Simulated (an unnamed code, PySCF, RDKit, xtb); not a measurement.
**Isomers of C3H11NOSi2, a sample narrowed down**

Which of a sample of isomers of C3H11NOSi2 is the most stable in the gas at 298.15 K, and what are its properties? The sample is small against all isomers, and the most stable one of this formula need not be in it.

Plan: many cheap relaxations first (GFN2-xTB), then density-functional screening, relaxation at B3LYP/def2-SVP, vibrations (at GFN2-xTB) and a final energy. The numbers are computed, not measured.

### 1 Candidates

Isomers were taken from a list of plausible structures; this is a sample, not all of them. That gives 14 candidates.

Candidates are built by distance geometry, with a force field where one applies, in up to four conformers (letters a to d).

### 2 First filter: tight binding

All 46 starts are relaxed the same way. One of them, c071a (taken from a list of plausible isomers, embedded by distance geometry and MMFF94), in full:

Input file start.xyz:

```xyz
18
c071a
C      0.548810    -0.159667    -0.943358
C      1.249211     1.128502    -1.472466
C      0.217280     2.102131    -0.756088
N     -1.701755     0.579199     0.918853
O      1.305961     1.166017    -2.919618
Si    -0.077479     0.817315     0.503584
Si     2.222049     2.388567    -3.604433
H     -2.267006     0.638193     0.088119
H     -2.017862     1.323259     1.509410
H      0.830584     0.862104     1.686899
H     -0.236988    -0.556521    -1.616840
H      1.198023    -1.019761    -0.694264
H      2.305085     1.135215    -1.042995
H      3.668056     2.288208    -3.185063
H      2.177684     2.266398    -5.110605
H      1.732822     3.698687    -3.249385
H     -0.622477     2.385322    -1.416756
H      0.686049     3.019515    -0.461098
```

Run with:

```sh
$ xtb start.xyz --gfn 2 --opt
```

The program printed, cut to the lines that bear on the results:

```text
* xtb version 6.7.1
[...]
          :  # basis functions                  51          :
[...]
          :  # electrons                        42          :
[...]
          :  Hamiltonian                  GFN2-xTB          :
[...]
          :  net charge                          0          :
          :  unpaired electrons                  0          :
[...]
   *** convergence criteria satisfied after 14 iterations ***
[...]
   *** GEOMETRY OPTIMIZATION CONVERGED AFTER 22 ITERATIONS ***
[...]
   *** convergence criteria satisfied after 3 iterations ***
[...]
         ::                     SUMMARY                     ::
         :::::::::::::::::::::::::::::::::::::::::::::::::::::
         :: total energy             -22.526454437573 Eh    ::
         :: gradient norm              0.000209557019 Eh/a0 ::
         :: HOMO-LUMO gap              5.320761772674 eV    ::
         ::.................................................::
         :: SCC energy               -22.774182587638 Eh    ::
         :: -> isotropic ES            0.060719529969 Eh    ::
         :: -> anisotropic ES          0.004408304845 Eh    ::
         :: -> anisotropic XC          0.004762169557 Eh    ::
         :: -> dispersion             -0.013277002437 Eh    ::
         :: repulsion energy           0.247728150064 Eh    ::
         :: add. restraining           0.000000000000 Eh    ::
         :: total charge               0.000000000000 e     ::
         :::::::::::::::::::::::::::::::::::::::::::::::::::::
[...]
        21        2.0000           -0.3736054             -10.1663 (HOMO)
        22                         -0.1780710              -4.8456 (LUMO)
[...]
          | TOTAL ENERGY              -22.526454437573 Eh   |
          | GRADIENT NORM               0.000209557019 Eh/α |
          | HOMO-LUMO GAP               5.320761772674 eV   |
           -------------------------------------------------
[...]
```

### 3 Distinct minima at GFN2-xTB

46 of the 46 relaxations converged; 3 ended on a minimum already found. 43 distinct structures remain, the lowest 22 here:

| label | start | SMILES after | spin | energy (kcal/mol) |
| --- | --- | --- | --- | --- |
| c267a | drawn | CC1(C)O[SiH2]N[SiH2]1 | singlet | 0.0 |
| c684b | drawn | C=CCN[SiH2]O[SiH3] | singlet | 1.8 |
| c684a | drawn | C=CCN[SiH2]O[SiH3] | singlet | 2.0 |
| c684d | drawn | C=CCN[SiH2]O[SiH3] | singlet | 2.0 |
| c684c | drawn | C=CCN[SiH2]O[SiH3] | singlet | 3.2 |
| c977b | drawn | O[SiH2]N1CC[SiH2]C1 | singlet | 20.2 |
| c977a | drawn | O[SiH2]N1CC[SiH2]C1 | singlet | 20.7 |
| c591a | drawn | NC[Si@@H]1CC[SiH2]O1 | singlet | 22.4 |
| c591d | drawn | NC[Si@@H]1CC[SiH2]O1 | singlet | 23.4 |
| c591c | drawn | NC[Si@@H]1CC[SiH2]O1 | singlet | 23.5 |
| c591b | drawn | NC[Si@@H]1CC[SiH2]O1 | singlet | 25.0 |
| c071a | drawn | N[Si@H]1C[C@@H](O[SiH3])C1 | singlet | 35.1 |
| c071b | drawn | N[Si@H]1C[C@@H](O[SiH3])C1 | singlet | 35.7 |
| c164a | drawn | CC(=O)N(C)[SiH2][SiH3] | singlet | 40.0 |
| c602b | drawn | C[SiH2]C(=O)N(C)[SiH3] | singlet | 46.1 |
| c164d | drawn | CC(=O)N(C)[SiH2][SiH3] | singlet | 46.3 |
| c962c | drawn | N[SiH2][Si@H](O)C1CC1 | singlet | 51.0 |
| c962a | drawn | N[SiH2][Si@H](O)C1CC1 | singlet | 51.3 |
| c962b | drawn | N[SiH2][Si@H](O)C1CC1 | singlet | 51.3 |
| c602a | drawn | C[SiH2]C(=O)N(C)[SiH3] | singlet | 51.6 |
| c962d | drawn | N[SiH2][Si@H](O)C1CC1 | singlet | 51.9 |
| c420b | drawn | C=C(C)[Si@](N)(O)[SiH3] | singlet | 56.0 |

### 4 Single points on the low minima

A choice of the minima (the low ones first, few conformers of a pattern, up to a cap) and the lowest that fell apart get a single point at r2SCAN-D4/def2-SVP on the tight-binding geometry, and one at HF/STO-3G for comparison. The lowest singlets are also tried as triplets at the same geometry (label ending in t). Within 30 kcal/mol but not screened, among others: c684d, c684c, c591c, c591b. The first, c267a:

Input file input.yaml:

```yaml
crystal:
  periodic: [false, false, false]
  atoms:
    - symbol: C
      position_ang: [-0.498874, 1.093849, 0.286263]
    - symbol: C
      position_ang: [0.563407, 0.927476, -0.797326]
    - symbol: C
      position_ang: [1.412793, -0.306096, -0.506579]
    - symbol: N
      position_ang: [1.052458, 2.893090, -2.585245]
    - symbol: O
      position_ang: [-0.125017, 0.684359, -2.030599]
    - symbol: Si
      position_ang: [-0.060188, 1.725960, -3.256520]
    - symbol: Si
      position_ang: [1.628677, 2.521295, -1.012752]
    - symbol: H
      position_ang: [-1.128015, 0.205798, 0.337598]
    - symbol: H
      position_ang: [-0.028005, 1.250980, 1.253767]
    - symbol: H
      position_ang: [-1.131260, 1.948665, 0.057380]
    - symbol: H
      position_ang: [2.136658, -0.456991, -1.303990]
    - symbol: H
      position_ang: [0.783578, -1.193154, -0.442185]
    - symbol: H
      position_ang: [1.944710, -0.180081, 0.433543]
    - symbol: H
      position_ang: [-1.359115, 2.355140, -3.485560]
    - symbol: H
      position_ang: [0.513667, 1.076099, -4.431115]
    - symbol: H
      position_ang: [1.345915, 3.703715, -3.097063]
    - symbol: H
      position_ang: [1.269161, 3.540622, -0.023918]
    - symbol: H
      position_ang: [3.061180, 2.210812, -0.984426]
basis:
  gaussian: {orbitals: def2-SVP}
hamiltonian: {xc: {name: r2SCAN}, dispersion: d4}
scf: {lower_state_search: "off"}
```

Run with:

```sh
$ dft run input.yaml --threads 4 --pin off --max-ram 7830MiB --events-out events.jsonl --progress --plain --runs-dir runs
```

The program printed, cut to the lines that bear on the results:

```text
Warning: RAYON_NUM_THREADS=4 ignored (pool sized by the plan → 4); use --threads N
Functional definition: r2SCAN
  name "r2SCAN"
[...]
1819 factors; their error is unknown
[...]
mean field -22569.40249875 eV, -829.4102437385 hartree, gradient 5.7e-6 eV, S^2 0.000000; 0 other end points of the search recorded, 0 dependent functions left out
reference -22569.40251189 eV, -829.4102442213 hartree; 36, 36 occupied and 125, 125 virtual orbitals, 1819 factors
Total energy: -22569.53984482 eV, -829.4152911134 hartree
Checks for a lower state left out: stability, starts, cluster_reference, orbital_swaps, neighbouring_geometries, increment
```

Run time: 2.5 s. Hardware: 4 threads of Arm Neoverse V1, shared host; peak memory 0.23 GiB.

Relative energies in kcal/mol, each column from its lowest structure that stays in one piece:

| label | SMILES | spin | GFN2-xTB | HF/STO-3G | r2SCAN-D4/def2-SVP |
| --- | --- | --- | --- | --- | --- |
| c267a | CC1(C)O[SiH2]N[SiH2]1 | singlet | 0.0 | 0.0 | 0.0 |
| c591a | NC[Si@@H]1CC[SiH2]O1 | singlet | 22.4 | 3.3 | 0.2 |
| c591d | NC[Si@@H]1CC[SiH2]O1 | singlet | 23.4 | 3.7 | 1.3 |
| c684b | C=CCN[SiH2]O[SiH3] | singlet | 1.8 | 54.8 | 15.0 |
| c684a | C=CCN[SiH2]O[SiH3] | singlet | 2.0 | 54.4 | 15.8 |
| c977a | O[SiH2]N1CC[SiH2]C1 | singlet | 20.7 | 16.2 | 18.1 |
| c977b | O[SiH2]N1CC[SiH2]C1 | singlet | 20.2 | 18.4 | 19.4 |
| c591at | NC[Si@@H]1CC[SiH2]O1 | triplet | – | – | 129.7 |
| c267at | CC1(C)O[SiH2]N[SiH2]1 | triplet | – | – | 135.7 |

Measured from c267a, GFN2-xTB misplaces c591a by 22 kcal/mol against r2SCAN-D4/def2-SVP, so minima dropped on its energies alone could hide the lowest isomer.

### 5 Refinement at B3LYP/def2-SVP

4 candidates are relaxed at B3LYP/def2-SVP (chosen among the lowest in one piece, one conformer a pattern). The first, c267a:

input.yaml, as its differences from that of step 4:

```diff
@@ -41,3 +41,4 @@
   gaussian: {orbitals: def2-SVP}
-hamiltonian: {xc: {name: r2SCAN}, dispersion: d4}
-scf: {lower_state_search: "off"}
+hamiltonian: {xc: {name: B3LYP}}
+relax: {f_tol: 0.006}
+scf: {lower_state_search: off}
```

Run with:

```sh
$ dft run input.yaml --threads 4 --pin off --max-ram 7830MiB --events-out events.jsonl --progress --plain --runs-dir runs
```

The program printed, cut to the lines that bear on the results:

```text
Warning: RAYON_NUM_THREADS=4 ignored (pool sized by the plan → 4); use --threads N
[...]
Functional definition: B3LYP
  name "B3LYP"
[...]
1742 factors; integrals over basis functions are off by at most 5.4e-4 eV
[...]
mean field -22575.77308323 eV, -829.6443584001 hartree, gradient 6.2e-6 eV, S^2 0.000000; 0 other end points of the search recorded, 0 dependent functions left out
[...]
Atom 14 at     0.428944     1.093675    -4.533014 Å, force     0.000696    -0.000312    -0.000690 eV/Å
Atom 15 at     1.377348     3.751216    -3.128280 Å, force    -0.000175     0.000936    -0.000296 eV/Å
Atom 16 at     1.310981     3.570234    -0.007082 Å, force     0.000132    -0.000103    -0.000068 eV/Å
Atom 17 at     3.091994     2.249989    -0.944535 Å, force     0.000664    -0.000258    -0.000253 eV/Å
Dipole moment:     0.153198     0.238866     0.039991 e Å
Checks for a lower state left out: stability, starts, cluster_reference, orbital_swaps, neighbouring_geometries, increment
```

It took 23 s on 4 threads of Arm Neoverse V1, shared host; peak memory 0.46 GiB.

Energy change by step (eV): 0.0000, -0.1902, -0.2133, -0.2132, -0.2167, -0.2169, -0.2169.

After the run. Some bond lengths: C1–C2 1.532 Å, C2–C3 1.531 Å, C2–O5 1.450 Å, N4–Si6 1.744 Å, O5–Si6 1.671 Å, C2–Si7 1.948 Å, N4–Si7 1.746 Å, C1–H8 1.103 Å, C1–H9 1.102 Å, C1–H10 1.102 Å, C3–H11 1.101 Å, C3–H12 1.103 Å, C3–H13 1.102 Å, Si6–H14 1.493 Å, Si6–H15 1.492 Å, N4–H16 1.015 Å. Some angles: C1–C2–C3 111.0°, C1–C2–O5 107.8°, C1–C2–Si7 111.9°, C3–C2–O5 107.3°, C3–C2–Si7 112.3°, O5–C2–Si7 106.3°, C2–O5–Si6 121.8°, N4–Si6–O5 100.3°, Si6–N4–Si7 113.4°, C2–Si7–N4 98.0°.

### 6 Ranking at B3LYP/def2-SVP

| label | spin | r2SCAN-D4/def2-SVP (kcal/mol) | B3LYP/def2-SVP, relaxed (kcal/mol) | time |
| --- | --- | --- | --- | --- |
| c591a | singlet | 0.2 | 0.0 | 28 s |
| c267a | singlet | 0.0 | 0.4 | 23 s |
| c684b | singlet | 15.0 | 6.0 | 2.9 min |
| c977a | singlet | 18.1 | 18.5 | 44 s |

c591a: Some bond lengths: C2–C3 1.558 Å, C1–N4 1.474 Å, C1–Si6 1.892 Å, C2–Si6 1.909 Å, O5–Si6 1.695 Å, C3–Si7 1.906 Å, O5–Si7 1.684 Å, N4–H8 1.021 Å, N4–H9 1.021 Å, C1–H10 1.105 Å, C1–H11 1.105 Å, Si6–H12 1.497 Å, C2–H13 1.103 Å, C2–H14 1.105 Å, C3–H15 1.105 Å, C3–H16 1.103 Å. Some angles: C2–C3–Si7 107.1°, C3–C2–Si6 107.4°, N4–C1–Si6 113.7°, C1–Si6–C2 118.2°, C1–Si6–O5 108.3°, C2–Si6–O5 99.5°, Si6–O5–Si7 116.4°, C3–Si7–O5 100.1°, C2–C3–H15 109.9°, C2–C3–H16 112.2°.

c267a: Some bond lengths: C1–C2 1.532 Å, C2–C3 1.531 Å, C2–O5 1.450 Å, N4–Si6 1.744 Å, O5–Si6 1.671 Å, C2–Si7 1.948 Å, N4–Si7 1.746 Å, C1–H8 1.103 Å, C1–H9 1.102 Å, C1–H10 1.102 Å, C3–H11 1.101 Å, C3–H12 1.103 Å, C3–H13 1.102 Å, Si6–H14 1.493 Å, Si6–H15 1.492 Å, N4–H16 1.015 Å. Some angles: C1–C2–C3 111.0°, C1–C2–O5 107.8°, C1–C2–Si7 111.9°, C3–C2–O5 107.3°, C3–C2–Si7 112.3°, O5–C2–Si7 106.3°, C2–O5–Si6 121.8°, N4–Si6–O5 100.3°, Si6–N4–Si7 113.4°, C2–Si7–N4 98.0°.

c684b: Some bond lengths: C1–C2 1.335 Å, C2–C3 1.512 Å, C3–N4 1.450 Å, N4–Si6 1.724 Å, O5–Si6 1.664 Å, O5–Si7 1.653 Å, C1–H8 1.093 Å, C1–H9 1.093 Å, C2–H10 1.098 Å, C3–H11 1.109 Å, C3–H12 1.106 Å, N4–H13 1.017 Å, Si6–H14 1.490 Å, Si6–H15 1.486 Å, Si7–H16 1.490 Å, Si7–H17 1.494 Å. Some angles: C1–C2–C3 126.1°, C2–C3–N4 116.5°, C3–N4–Si6 127.2°, N4–Si6–O5 115.5°, Si6–O5–Si7 156.4°, C1–C2–H10 119.4°, C3–C2–H10 114.5°, C2–C1–H8 121.3°, C2–C1–H9 121.4°, C2–C3–H11 107.9°.

c977a: Some bond lengths: C1–C2 1.550 Å, C1–N4 1.462 Å, C3–N4 1.470 Å, N4–Si6 1.737 Å, O5–Si6 1.672 Å, C2–Si7 1.906 Å, C3–Si7 1.918 Å, O5–H8 0.965 Å, Si6–H9 1.493 Å, Si6–H10 1.489 Å, C1–H11 1.102 Å, C1–H12 1.111 Å, C2–H13 1.102 Å, C2–H14 1.101 Å, Si7–H15 1.494 Å, Si7–H16 1.493 Å. Some angles: C1–C2–Si7 103.0°, C2–C1–N4 109.3°, C1–N4–C3 112.0°, C1–N4–Si6 125.6°, C3–N4–Si6 121.6°, N4–C3–Si7 102.3°, N4–Si6–O5 111.0°, C2–Si7–C3 94.0°, C1–C2–H13 110.4°, C1–C2–H14 112.1°.

### 7 Vibrations and thermal terms

The lowest few in one piece go on as finalists (c977a drops out). In this search the thermal terms come from GFN2-xTB at its own nearest minimum. The first, c591a:

Input file start.xyz:

```xyz
18
c591a
C      0.181306    -1.612882     1.588591
C     -1.750176     0.453231    -0.035196
C     -1.445809     1.365637    -1.260895
N      1.578344    -1.874353     1.979336
O      0.963039     0.285220    -0.472541
Si    -0.091030     0.104374     0.842071
Si     0.291598     0.897100    -1.890417
H      2.195603    -1.706136     1.183066
H      1.873232    -1.214996     2.701405
H     -0.471801    -1.759818     2.468010
H     -0.135089    -2.384178     0.862635
H      0.247594     1.134088     1.875077
H     -2.515108     0.893435     0.626028
H     -2.158286    -0.514734    -0.378944
H     -1.410995     2.423125    -0.943844
H     -2.229445     1.299567    -2.034124
H      0.273354    -0.156999    -2.948018
H      1.078520     2.059266    -2.391948
```

Run with:

```sh
$ xtb start.xyz --gfn 2 --ohess tight
```

The program printed, cut to the lines that bear on the results:

```text
[...]
         ::                     SUMMARY                     ::
         :::::::::::::::::::::::::::::::::::::::::::::::::::::
         :: total energy             -22.546682278448 Eh    ::
         :: gradient norm              0.000108553155 Eh/a0 ::
         :: HOMO-LUMO gap              4.254245645245 eV    ::
         ::.................................................::
         :: SCC energy               -22.792212928824 Eh    ::
         :: -> isotropic ES            0.067730171230 Eh    ::
         :: -> anisotropic ES          0.003532844491 Eh    ::
         :: -> anisotropic XC          0.005209930044 Eh    ::
         :: -> dispersion             -0.013428485790 Eh    ::
         :: repulsion energy           0.245530650376 Eh    ::
         :: add. restraining           0.000000000000 Eh    ::
         :: total charge              -0.000000000000 e     ::
         :::::::::::::::::::::::::::::::::::::::::::::::::::::
[...]
          | TOTAL ENERGY              -22.546682278462 Eh   |
          | TOTAL ENTHALPY            -22.397406796959 Eh   |
          | TOTAL FREE ENERGY         -22.442849129330 Eh   |
          | GRADIENT NORM               0.000108540990 Eh/α |
[...]
```

### 8 Thermal terms of the finalists

As xtb prints them, at 298.15 K, with its own treatment of low modes:

| label | SMILES | spin | lowest mode (cm⁻¹) | zero-point (kcal/mol) | G − E (kcal/mol) |
| --- | --- | --- | --- | --- | --- |
| c591a | NC[Si@@H]1CC[SiH2]O1 | singlet | 44 | 86.9 | 65.2 |
| c267a | CC1(C)O[SiH2]N[SiH2]1 | singlet | 32 | 84.8 | 63.5 |
| c684b | C=CCN[SiH2]O[SiH3] | singlet | 21 | 81.7 | 58.1 |

### 9 The final energy

Each finalist gets a single point at CCSD(T)/def2-SVP + MP2/def2-TZVPP - MP2/def2-SVP.

c591a, CCSD(T)/def2-SVP:

Input file input.yaml:

```yaml
crystal:
  periodic: [false, false, false]
  atoms:
    - {symbol: C, position_ang: [0.181306, -1.612882, 1.588591]}
    - {symbol: C, position_ang: [-1.750176, 0.453231, -0.035196]}
    - {symbol: C, position_ang: [-1.445809, 1.365637, -1.260895]}
    - {symbol: N, position_ang: [1.578344, -1.874353, 1.979336]}
    - {symbol: O, position_ang: [0.963039, 0.285220, -0.472541]}
    - {symbol: Si, position_ang: [-0.091030, 0.104374, 0.842071]}
    - {symbol: Si, position_ang: [0.291598, 0.897100, -1.890417]}
    - {symbol: H, position_ang: [2.195603, -1.706136, 1.183066]}
    - {symbol: H, position_ang: [1.873232, -1.214996, 2.701405]}
    - {symbol: H, position_ang: [-0.471801, -1.759818, 2.468010]}
    - {symbol: H, position_ang: [-0.135089, -2.384178, 0.862635]}
    - {symbol: H, position_ang: [0.247594, 1.134088, 1.875077]}
    - {symbol: H, position_ang: [-2.515108, 0.893435, 0.626028]}
    - {symbol: H, position_ang: [-2.158286, -0.514734, -0.378944]}
    - {symbol: H, position_ang: [-1.410995, 2.423125, -0.943844]}
    - {symbol: H, position_ang: [-2.229445, 1.299567, -2.034124]}
    - {symbol: H, position_ang: [0.273354, -0.156999, -2.948018]}
    - {symbol: H, position_ang: [1.078520, 2.059266, -2.391948]}
basis:
  gaussian: {orbitals: def2-SVP}
correlation: {method: ccsd_t, frozen_orbitals: {O: 1, Si: 5, H: 0, C: 1, "N": 1}}
```

Run with:

```sh
$ dft run input.yaml --threads 4 --pin off --max-ram 7830MiB --events-out events.jsonl --progress --plain --runs-dir runs
```

The program printed, cut to the lines that bear on the results:

```text
Warning: RAYON_NUM_THREADS=4 ignored (pool sized by the plan → 4); use --threads N
Functional definition: HF
  name "HF"
[...]
1614 factors; integrals over basis functions are off by at most 1.1e-3 eV
[...]
mean field -22501.14693295 eV, -826.9018979606 hartree, gradient 1.9e-6 eV, S^2 0.000000; 0 other end points of the search recorded, 0 dependent functions left out
15 core orbitals not correlated: weight in the atoms' cores, before any rotation towards them, 1.000 or more for the frozen orbitals, at most 0.000 for the correlated occupied ones
reference -22501.14693295 eV, -826.9018979606 hartree; 21, 21 occupied and 125, 125 virtual orbitals, 1614 factors
second order -26.36800740 eV of doubles, -0.00000000 eV of singles
cycle   1  -27.59584376 eV  change    -1.2e0 eV  update   1.2e-1
[...]
cycle   9  -28.47965785 eV  change   -1.0e-5 eV  update   3.2e-5
perturbative correction -0.83358660 eV, -0.0306337425 hartree
Total energy: -22530.46017740 eV, -827.9791398249 hartree
```

Wall time 47 s (4 threads of Arm Neoverse V1, shared host); peak memory 1.6 GiB.

### 10 c591a at MP2/def2-TZVPP

input.yaml, as its differences from that of step 9:

```diff
@@ -22,3 +22,6 @@
 basis:
-  gaussian: {orbitals: def2-SVP}
-correlation: {method: ccsd_t, frozen_orbitals: {O: 1, Si: 5, H: 0, C: 1, "N": 1}}
+  gaussian:
+    orbitals: def2-TZVPP
+correlation:
+  method: mp2
+  frozen_orbitals: {O: 1, Si: 5, H: 0, C: 1, "N": 1}
```

Run with:

```sh
$ dft run input.yaml --threads 4 --pin off --max-ram 7830MiB --events-out events.jsonl --progress --plain --runs-dir runs
```

The program printed, cut to the lines that bear on the results:

```text
Warning: RAYON_NUM_THREADS=4 ignored (pool sized by the plan → 4); use --threads N
[... 2 set-up lines as earlier in the session ...]
[...]
2280 factors; integrals over basis functions are off by at most 1.0e-3 eV
[...]
mean field -22514.87635125 eV, -827.4064447772 hartree, gradient 2.0e-6 eV, S^2 0.000000; 0 other end points of the search recorded, 0 dependent functions left out
15 core orbitals not correlated: weight in the atoms' cores, before any rotation towards them, 1.000 or more for the frozen orbitals, at most 0.000 for the correlated occupied ones
reference -22514.87635125 eV, -827.4064447772 hartree; 21, 21 occupied and 357, 357 virtual orbitals, 2280 factors
second order -32.88326450 eV of doubles, -0.00000000 eV of singles
Total energy: -22547.75961575 eV, -828.6148824586 hartree
```

Wall time 13 s (4 threads of Arm Neoverse V1, shared host); peak memory 1.6 GiB.

(Part 1 of 2 ends here.)
